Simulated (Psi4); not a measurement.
# wB97M-V/def2-TZVP (core potential, sweep point 4) run of InF3 (SMILES [F][In]([F])[F])

What is the vertical singlet–triplet gap of InF3 at wB97M-V/def2-TZVP (core potential, sweep point 4)? Input form: a Python script.

The calculation is run with Psi4 1.11.

4 further runs of the same task are left out: 4 set aside as unsound or not needed.

## (1) Starting point

InF3: 4 atoms, total charge 0, spin state singlet. As SMILES, `[F][In]([F])[F]`. Geometry: relaxed at PBE0-D4/def2-TZVP.

Bond lengths: F1–In2 1.918 Å, In2–F3 1.918 Å, In2–F4 1.918 Å. Angles: F1–In2–F3 120.0°, F1–In2–F4 120.0°, F3–In2–F4 120.0°.

## (2) The energy at wB97M-V/def2-TZVP (core potential, sweep point 4)

run.py

```python
import psi4

psi4.set_memory(1600000000)
psi4.set_num_threads(1)
psi4.set_output_file('output.dat', False)

m = psi4.geometry("""
0 1
F     -2.46741540    -0.70959216     2.53185506
In     0.02626719    -0.02853486    -0.00963760
F      3.34122476    -1.46850617     0.27155364
F     -0.79557470     2.09268271    -2.83213254
units bohr
symmetry c1
""")

psi4.set_options(dict(basis='def2-TZVP', puream=True, scf_type='pk', dft_radial_points=50, dft_spherical_points=194))

e, wfn = psi4.energy("wb97m-v", molecule=m, return_wfn=True)
print(f'total energy {e:.8f} hartree = {e * 27.211386:.5f} eV')
```

On the command line:

```sh
python run.py
```

output.dat:

```text
Psi4 1.11 release

   => Loading Basis Set <=

    Name: DEF2-TZVP
    Role: ORBITAL
    Keyword: BASIS

    !!!  WARNING: ECP capability is in beta. Please check occupations closely.  !!!

         ---------------------------------------------------------
                                   SCF
                              RKS Reference
                        1 Threads,   1525 MiB Core
         ---------------------------------------------------------

  ==> Geometry <==

    Molecular point group: c1
    Full point group: C1

    Geometry (in Bohr), charge = 0, multiplicity = 1:

       Center              X                  Y                   Z               Mass
    ------------   -----------------  -----------------  -----------------  -----------------
         F           -2.493619934724    -0.681078183987     2.541471776013    18.998403162730
         IN           0.000062655276    -0.000020883987    -0.000020883987   114.903878776000
         F            3.315020225276    -1.439992193987     0.281170356013    18.998403162730
         F           -0.821779234724     2.121196686013    -2.822515823987    18.998403162730

  Running in c1 symmetry.

  Rotational constants: A =      0.16077  B =      0.16073  C =      0.08037 [cm^-1]
  Rotational constants: A =   4819.61954  B =   4818.49192  C =   2409.52783 [MHz]
  Nuclear repulsion =  195.109742953161657

  Charge       = 0
  Multiplicity = 1
  Electrons    = 48
  Nalpha       = 24
  Nbeta        = 24

  ==> Algorithm <==

  SCF Algorithm Type is PK.
  DIIS enabled.
  MOM disabled.
  Fractional occupation disabled.
  Guess Type is SAD.
  Energy threshold   = 1.00e-06
  Density threshold  = 1.00e-06
  Integral threshold = 1.00e-12

  ==> Primary Basis <==

  Basis Set: DEF2-TZVP
    Blend: DEF2-TZVP
    Number of shells: 49
    Number of basis functions: 143
    Number of Cartesian functions: 167
    Spherical Harmonics?: true
    Max angular momentum: 3

  Core potential: DEF2-TZVP
    Number of shells: 4
    Number of ECP primitives: 18
    Number of ECP core electrons: 28
    Max angular momentum: 3

  ==> DFT Potential <==

   => LibXC <=

    Version 7.1.2

   => Composite Functional: WB97M-V <=

    wB97M-V Hyb-GGA Exchange-Correlation Functional

    Deriv               =              1
    GGA                 =           TRUE
    Meta                =           TRUE

    Exchange Hybrid     =           TRUE
    MP2 Hybrid          =          FALSE

   => Exchange-Correlation Functionals <=

    1.0000   wB97M-V exchange-correlation functional

   => Exact (HF) Exchange <=

    0.8500            HF,LR [omega = 0.3000]
    0.1500               HF

   => LibXC Density Thresholds  <==

    XC_HYB_MGGA_XC_WB97M_V:  1.00E-13

   => VV10 Non-Local Parameters <=

    VV10 B              =     6.0000E+00
    VV10 C              =     1.0000E-02

   => Molecular Quadrature <=

    Radial Scheme          =       TREUTLER
    Pruning Scheme         =           NONE
    Nuclear Scheme         =       TREUTLER

    Blocking Scheme        =         OCTREE
    BS radius alpha        =              1
    Pruning alpha          =              1
    Radial Points          =             50
    Spherical Points       =            194
    Total Points           =          38079
    Total Blocks           =            357
    Max Points             =            255
    Max Functions          =            133
    Weights Tolerance      =       1.00E-15

  ==> Integral Setup <==

  Using integral reordering PK algorithm.
  Sizing the integral batches needed.
  Building batch lookup table.
   Calculation information:
      Number of atoms:                   4
      Number of AO shells:              49
      Number of primitives:             89
      Number of atomic orbitals:       167
      Number of basis functions:       143

      Integral cutoff                 1.00e-12
      Number of threads:                 1

	Batch   1 pq = [       0,   10296] index = [             0,53008956] size =     53008956
  Task number: 2
  Buffer size: 30375000
  Buffer per thread: 2
  We computed 592540 shell quartets total.
  Whereas there are 750925 unique shell quartets.

  Computing range-separated integrals for PK
  wK Task number: 1
  wK Buffer size: 60750000
  wK Buffer per thread: 1
  We computed 550233 wK shell quartets total.
  Whereas there are 750925 wK unique shell quartets.

  ==> DiskJK: Disk-Based J/K Matrices <==

    J tasked:                  Yes
    K tasked:                  Yes
    wK tasked:                 Yes
    Omega:               3.000E-01
    Memory [MiB]:             1029
    Schwarz Cutoff:          1E-12

  Cached 33.3% of DFT collocation blocks in 0.087 [GiB].

  Minimum eigenvalue in the overlap matrix is 2.6933793007E-03.
  Reciprocal condition number of the overlap matrix is 6.6342706521E-04.
    Using symmetric orthogonalization.

  ==> Pre-Iterations <==

  SCF Guess: Superposition of Atomic Densities via on-the-fly atomic UHF (no occupation information).

   -------------------------
    Irrep   Nso     Nmo
   -------------------------
     A        143     143
   -------------------------
    Total     143     143
   -------------------------

  ==> Iterations <==

                        Total Energy        Delta E     RMS |[F,P]|

   @RKS iter SAD:  -487.90500526833989   -4.87905e+02   0.00000e+00
   @RKS iter   1:  -489.50991691668929   -1.60491e+00   6.03185e-03 DIIS/ADIIS
   @RKS iter   2:  -489.41271907832771    9.71978e-02   7.85662e-03 DIIS/ADIIS
   @RKS iter   3:  -489.75729144938242   -3.44572e-01   5.90835e-04 DIIS/ADIIS
   @RKS iter   4:  -489.75912057099470   -1.82912e-03   1.77789e-04 DIIS/ADIIS
   @RKS iter   5:  -489.75934791928864   -2.27348e-04   2.37924e-05 DIIS
   @RKS iter   6:  -489.75935743930057   -9.52001e-06   1.50570e-05 DIIS
   @RKS iter   7:  -489.75935911848018   -1.67918e-06   5.01158e-06 DIIS
   @RKS iter   8:  -489.75935943576735   -3.17287e-07   6.36373e-07 DIIS
  Energy and wave function converged.

  ==> Post-Iterations <==

   Electrons on quadrature grid:
      Ntotal   =   48.0003592894 ; deviation = 3.593e-04

    Orbital Energies [Eh]
    ---------------------

    Doubly Occupied:

       1A    -24.880727     2A    -24.880715     3A    -24.880679
       4A     -4.888298     5A     -3.292113     6A     -3.278225
       7A     -3.278222     8A     -1.285077     9A     -1.280425
      10A     -1.280424    11A     -0.952713    12A     -0.952712
      13A     -0.952290    14A     -0.939888    15A     -0.939884
      16A     -0.605826    17A     -0.544883    18A     -0.544867
      19A     -0.530840    20A     -0.512407    21A     -0.511801
      22A     -0.511783    23A     -0.500992    24A     -0.500987

    Virtual:

      25A     -0.050312    26A     -0.002591    27A      0.054239
      28A      0.054245    29A      0.099421    30A      0.193997
      31A      0.194038    32A      0.203865    33A      0.228309
      34A      0.240698    35A      0.240723    36A      0.318423
      37A      0.318447    38A      0.537779    39A      0.573863
      40A      0.573891    41A      0.615738    42A      0.673654
      43A      0.673675    44A      0.674685    45A      0.716611
      46A      0.716643    47A      0.721758    48A      0.840618
      49A      0.840740    50A      0.843234    51A      0.853481
      52A      0.853502    53A      0.903773    54A      0.903842
      55A      0.909928    56A      0.910659    57A      0.980066
      58A      0.980079    59A      1.041795    60A      1.041835
      61A      1.063168    62A      1.232153    63A      1.286684
      64A      1.286748    65A      1.990085    66A      2.048875
      67A      2.048958    68A      2.070229    69A      2.076337
      70A      2.076656    71A      2.217998    72A      2.220549
      73A      2.244686    74A      2.244784    75A      2.262220
      76A      2.262252    77A      2.266029    78A      2.266075
      79A      2.267781    80A      2.324527    81A      2.433585
      82A      2.433747    83A      2.729766    84A      2.734134
      85A      2.734408    86A      2.766873    87A      3.083747
      88A      3.364202    89A      3.375814    90A      3.376467
      91A      3.423708    92A      3.449863    93A      3.450274
      94A      3.622968    95A      3.623127    96A      3.875918
      97A      4.090690    98A      4.091798    99A      4.192732
     100A      6.992569   101A      7.000834   102A      7.001752
     103A      7.003152   104A      7.007309   105A      7.007916
     106A      7.008290   107A      7.009211   108A      7.012738
     109A      7.014445   110A      7.014836   111A      7.017883
     112A      7.018525   113A      7.020683   114A      7.022038
     115A      7.022296   116A      7.028902   117A      7.029310
     118A      7.034297   119A      7.040428   120A      7.047864
     121A      8.397032   122A      8.417402   123A      8.417958
     124A      8.428398   125A      8.428587   126A      8.450968
     127A      8.512880   128A      8.514717   129A      8.537361
     130A      8.577687   131A      8.580313   132A      8.793416
     133A      8.836665   134A      8.838524   135A      8.895141
     136A     38.214157   137A     38.916243   138A     39.246684
     139A     39.246747   140A     57.251761   141A     57.344762
     142A     57.344932   143A    125.261645

    Final Occupation by Irrep:
              A
    DOCC [    24 ]
    NA   [    24 ]
    NB   [    24 ]

  @RKS Final Energy:  -489.75935943576735

   => Energetics <=

    Nuclear Repulsion Energy =            195.1097429531616569
    One-Electron Energy =               -1142.8509653917303694
    Two-Electron Energy =                 492.6439455148308753
    DFT Exchange-Correlation Energy =     -34.8565104666367489
    Empirical Dispersion Energy =           0.0000000000000000
    VV10 Nonlocal Energy =                  0.1944279546071715
    Total Energy =                       -489.7593594357673510

Computation Completed

Properties will be evaluated at   0.000000,   0.000000,   0.000000 [a0]

Properties computed using the SCF density matrix

 Multipole Moments:

 ------------------------------------------------------------------------------------
     Multipole            Electronic (a.u.)      Nuclear  (a.u.)        Total (a.u.)
 ------------------------------------------------------------------------------------

 L = 1.  Multiply by 2.5417464519 to convert [e a0] to [Debye]
 Dipole X            :          0.0023530           -0.0020947            0.0002582
 Dipole Y            :         -0.0008035            0.0006982           -0.0001052
 Dipole Z            :         -0.0007583            0.0006982           -0.0000601
 Magnitude           :                                                    0.0002852

 ------------------------------------------------------------------------------------

	total time  =         38 seconds =       0.63 minutes
```

The script printed:

```text
total energy -489.75935944 hartree = -13327.03098 eV
```

Run time: 39 s. Hardware: 1 thread of AMD EPYC 9R14 (Zen 4), shared host; peak memory 1.1 GiB.

(Part 1 of 2 ends here.)
